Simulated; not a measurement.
# SrCa3F8: the cost of one run

The runs shown are made with an electronic-structure code. PAW datasets, plane waves. No spin polarisation and no zero-point or thermal motion; the cell was built from a prototype and may be hypothetical.

**1. Starting point**

The cell was relaxed beforehand with r2SCAN.

The symmetry is Cmmm (No. 65, orthorhombic); a = 7.812 Å, b = 11.076 Å, c = 3.909 Å in the conventional setting, 14.09 Å³ an atom. Ca has 8 F at 2.34–2.41 Å; F has 3 Ca at 2.36–2.38 Å and 1 Sr at 2.47 Å and 1 F at 2.70 Å; Ca has 8 F at 2.36–2.38 Å; F has 2 Ca at 2.34 Å and 2 Sr at 2.45 Å; F has 4 Ca at 2.38–2.41 Å and 6 F at 2.70–2.73 Å.

Structure file:

```cif
data_structure
_symmetry_space_group_name_H-M 'P 1'
_symmetry_Int_Tables_number 1
_cell_length_a 6.7767
_cell_length_b 6.7767
_cell_length_c 3.9087
_cell_angle_alpha 90.000
_cell_angle_beta 90.000
_cell_angle_gamma 109.611
_cell_volume 169.09
loop_
_atom_site_label
_atom_site_type_symbol
_atom_site_fract_x
_atom_site_fract_y
_atom_site_fract_z
_atom_site_occupancy
Ca1 Ca 0.00000 0.50000 0.00000 1
F1 F 0.38650 0.13034 0.50000 1
F2 F 0.13034 0.38650 0.50000 1
Ca2 Ca 0.50000 0.50000 0.50000 1
F3 F 0.86678 0.13322 0.00000 1
F4 F 0.62317 0.37683 0.00000 1
Sr1 Sr 0.00000 0.00000 0.50000 1
F5 F 0.37683 0.62317 0.00000 1
F6 F 0.13322 0.86678 0.00000 1
Ca3 Ca 0.50000 0.00000 0.00000 1
F7 F 0.86966 0.61350 0.50000 1
F8 F 0.61350 0.86966 0.50000 1
```

**2. Band structure with PBE**

input.yaml reads:

```yaml
crystal:
  lattice:
    - [3.9057764708, -5.5378923419, 0.0]
    - [3.9057764708, 5.5378923419, 0.0]
    - [0.0, 0.0, 3.9086872218]
  atoms:
    - { symbol: Ca, position: [0.0, 0.5, 0.0] }
    - { symbol: F, position: [0.3864979675, 0.1303366406, 0.5] }
    - { symbol: F, position: [0.1303366406, 0.3864979675, 0.5] }
    - { symbol: Ca, position: [0.5, 0.5, 0.5] }
    - { symbol: F, position: [0.8667817807, 0.1332182193, 0.0] }
    - { symbol: F, position: [0.6231715491, 0.3768284509, 0.0] }
    - { symbol: Sr, position: [0.0, 0.0, 0.5] }
    - { symbol: F, position: [0.3768284509, 0.6231715491, 0.0] }
    - { symbol: F, position: [0.1332182193, 0.8667817807, 0.0] }
    - { symbol: Ca, position: [0.5, 0.0, 0.0] }
    - { symbol: F, position: [0.8696633594, 0.6135020325, 0.5] }
    - { symbol: F, position: [0.6135020325, 0.8696633594, 0.5] }
kpoints:
  mp_grid: { grid: [4, 4, 6] }
  band_path:
    path:
      - [[0.0, 0.0, 0.0], [-0.5, 0.5, 0.0], [-0.3743557184433, 0.6256442815567, 0.0]]
      - [[0.3743557184433, 0.3743557184433, 0.0], [0.0, 0.0, 0.0], [0.0, 0.0, 0.5], [0.3743557184433, 0.3743557184433, 0.5]]
      - [[-0.3743557184433, 0.6256442815567, 0.5], [-0.5, 0.5, 0.5], [-0.5, 0.5, 0.0]]
      - [[0.0, 0.0, 0.0], [-8.016205945914e-18, 0.5, 0.0], [-8.016205945914e-18, 0.5, 0.5], [0.0, 0.0, 0.5], [-0.5, 0.5, 0.5]]
    npoints: 10
hamiltonian:
  xc: pbe
scf:
  occupations: { method: fermi_dirac, width: 0.02 }
  n_extra_bands: 7
output:
  forces: true
  stress: true
  eigenvalues: true
```

Q: Estimate wall time and peak memory on 1 × NVIDIA H100 80GB HBM3 with 2 threads of AMD EPYC 7R13 (Zen 3), shared host.

About 9.9 s, with a peak of 1.2 GiB on the host.
